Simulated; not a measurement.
**Li2RuN2 and its Li-free host: average intercalation voltage from a Python script**

Computed with the Python package of the program. Level of theory: DFT PBE, plane waves, PAW.

## Step 1: Starting point

Li2RuN2 P-3m1: Symmetry: P-3m1, No. 164, trigonal system. The conventional cell has a = 3.164 Å, b = 3.164 Å, c = 5.211 Å, α = 90.00°, β = 90.00°, γ = 120.00°. Li (site symmetry 3m) is surrounded by 4 N at 1.98 to 2.22 Å. Around Ru (site symmetry -3m) lie 6 N at 2.14 Å. N (site symmetry 3m) is surrounded by 4 Li at 1.98 to 2.22 Å and 3 Ru at 2.14 Å.

Li Im-3m: The structure is cubic, space group Im-3m (No. 229). Conventional cell: a = 3.509 Å, b = 3.509 Å, c = 3.509 Å, α = 90.00°, β = 90.00°, γ = 90.00°. Li (site symmetry m-3m) has 8 Li at 3.04 Å as nearest neighbours.

RuN2 P-3m1: Symmetry: P-3m1, No. 164, trigonal system. Conventional cell: a = 3.164 Å, b = 3.164 Å, c = 5.211 Å, α = 90.00°, β = 90.00°, γ = 120.00°. Ru (site symmetry -3m) has 6 N at 2.14 Å as nearest neighbours. N (site symmetry 3m) has 3 Ru at 2.14 Å as nearest neighbours.

No structure file is read: the coordinates are typed or built in the script.

## Step 2: Script

Contents of li2run2.py:

```python
# -*- coding: utf-8 -*-
from collections import Counter
from dataclasses import dataclass
import logging
import sys
import warnings

import dft
from ase import Atoms
import numpy as np

logging.basicConfig(stream=sys.stdout, format="%(levelname)s:%(name)s:%(message)s")
log = logging.getLogger("run")
log.setLevel(logging.INFO)


@dataclass
class Options:
    functional: str = "PBE"
    cutoff_ev: int = 380
    k_spacing: float = 0.39
    smearing: str = "fermi_dirac"
    sigma: float = 0.05


settings = Options()


def compute(name, crystal):
    calc = (
        crystal.calculation()
        .functional(settings.functional)
        .basis(settings.cutoff_ev)
        .accuracy("medium")
        .mixing("anderson", preconditioner="resta")
        .kpoints(spacing=settings.k_spacing)
        .occupations(settings.smearing, width=settings.sigma)
        .band_table()
    )
    calc = calc.relax(force_tolerance=0.01, max_steps=60, cell=True)
    return calc.run()


def counts(outcome):
    return Counter(site.symbol for site in outcome.lattice.sites)


def gap_ev(outcome):
    # nan where the run reports no band edges: a metal, overlapping bands, or a gap that is small against the smearing
    edges = outcome.report.get("band_edges_ev")
    return edges[1] - edges[0] if edges else float("nan")

warnings.simplefilter("ignore", dft.DeckWarning)

phases = {}
atoms = Atoms(
    ["Li", "Li", "Ru", "N", "N"],
    scaled_positions=[
        [2 / 3, 1 / 3, 0.36018],
        [1 / 3, 2 / 3, 0.63982],
        [0.0, 0.0, 0.0],
        [2 / 3, 1 / 3, 0.786989],
        [1 / 3, 2 / 3, 0.213011],
    ],
    cell=[
        [3.164233, 0.0, 0.0],
        [-1.582116, 2.740306, 0.0],
        [0.0, 0.0, 5.21145],
    ],
    pbc=True,
)
li2run2 = dft.Crystal.from_ase(atoms)
phases["Li2RuN2"] = li2run2
li = (
    dft.Lattice.of([-1.75465, 1.75465, 1.75465], [1.75465, -1.75465, 1.75465], [1.75465, 1.75465, -1.75465])
    .atom("Li", [0.0, 0.0, 0.0])
)
phases["Li"] = li
host = phases["Li2RuN2"].resolved()
for site in phases["Li2RuN2"].resolved().sites:
    if site.symbol == "Li":
        host = host.vacancy("Li", at=site.position)
phases["RuN2"] = host.resolved()

done = {}
for name, crystal in phases.items():
    done[name] = compute(name, crystal)
    log.info(f"{name}: {done[name].report['energy_sigma0_ev']:.4f} eV, {len(done[name].lattice.sites)} atoms")

full, empty, metal = done["Li2RuN2"], done["RuN2"], done["Li"]
n = counts(full)["Li"]
reaction = full.report["energy_sigma0_ev"] - empty.report["energy_sigma0_ev"] - n * metal.report["energy_sigma0_ev"] / len(metal.lattice.sites)
voltage = -reaction / n
v_full, v_empty = (abs(np.linalg.det(o.lattice.cell_ang)) for o in (full, empty))
log.info(f"average voltage {voltage:.3f} V for {n} Li per cell")
log.info(f"cell volume {v_empty:.2f} -> {v_full:.2f} A^3 on insertion ({100 * (v_full / v_empty - 1):+.1f} %)")
print("gaps on the mesh (eV): full", round(gap_ev(full), 2), "empty", round(gap_ev(empty), 2))
```

## Step 3: The input behind the calls

The package turns the script's settings into the engine's input (first run):

```yaml
crystal:
  lattice:
    - [3.164233, 0.0, 0.0]
    - [-1.582116, 2.740306, 0.0]
    - [0.0, 0.0, 5.21145]
  atoms:
    - { symbol: Li, position: [0.6666666666666666, 0.3333333333333333, 0.36018] }
    - { symbol: Li, position: [0.3333333333333333, 0.6666666666666666, 0.63982] }
    - { symbol: Ru, position: [0.0, 0.0, 0.0] }
    - { symbol: "N", position: [0.6666666666666666, 0.3333333333333333, 0.786989] }
    - { symbol: "N", position: [0.3333333333333333, 0.6666666666666666, 0.213011] }
accuracy: medium
basis:
  ecutwfc: 380.0
kpoints:
  mp_grid:
    kspacing: 0.39
hamiltonian:
  xc: pbe
scf:
  mixing:
    algorithm: anderson
    preconditioner: resta
  occupations:
    method: fermi_dirac
    width: 0.05
relax:
  f_tol: 0.01
  max_steps: 60
  cell: {}
output:
  eigenvalues: true
```

## Step 4: Running it

Started as:

```console
python li2run2.py
```

**Question.** How long does this script take on 1 thread of Intel Xeon 6975P-C (Granite Rapids), shared host, and how much memory does it need?

About 21 s, with a peak of 0.43 GiB.
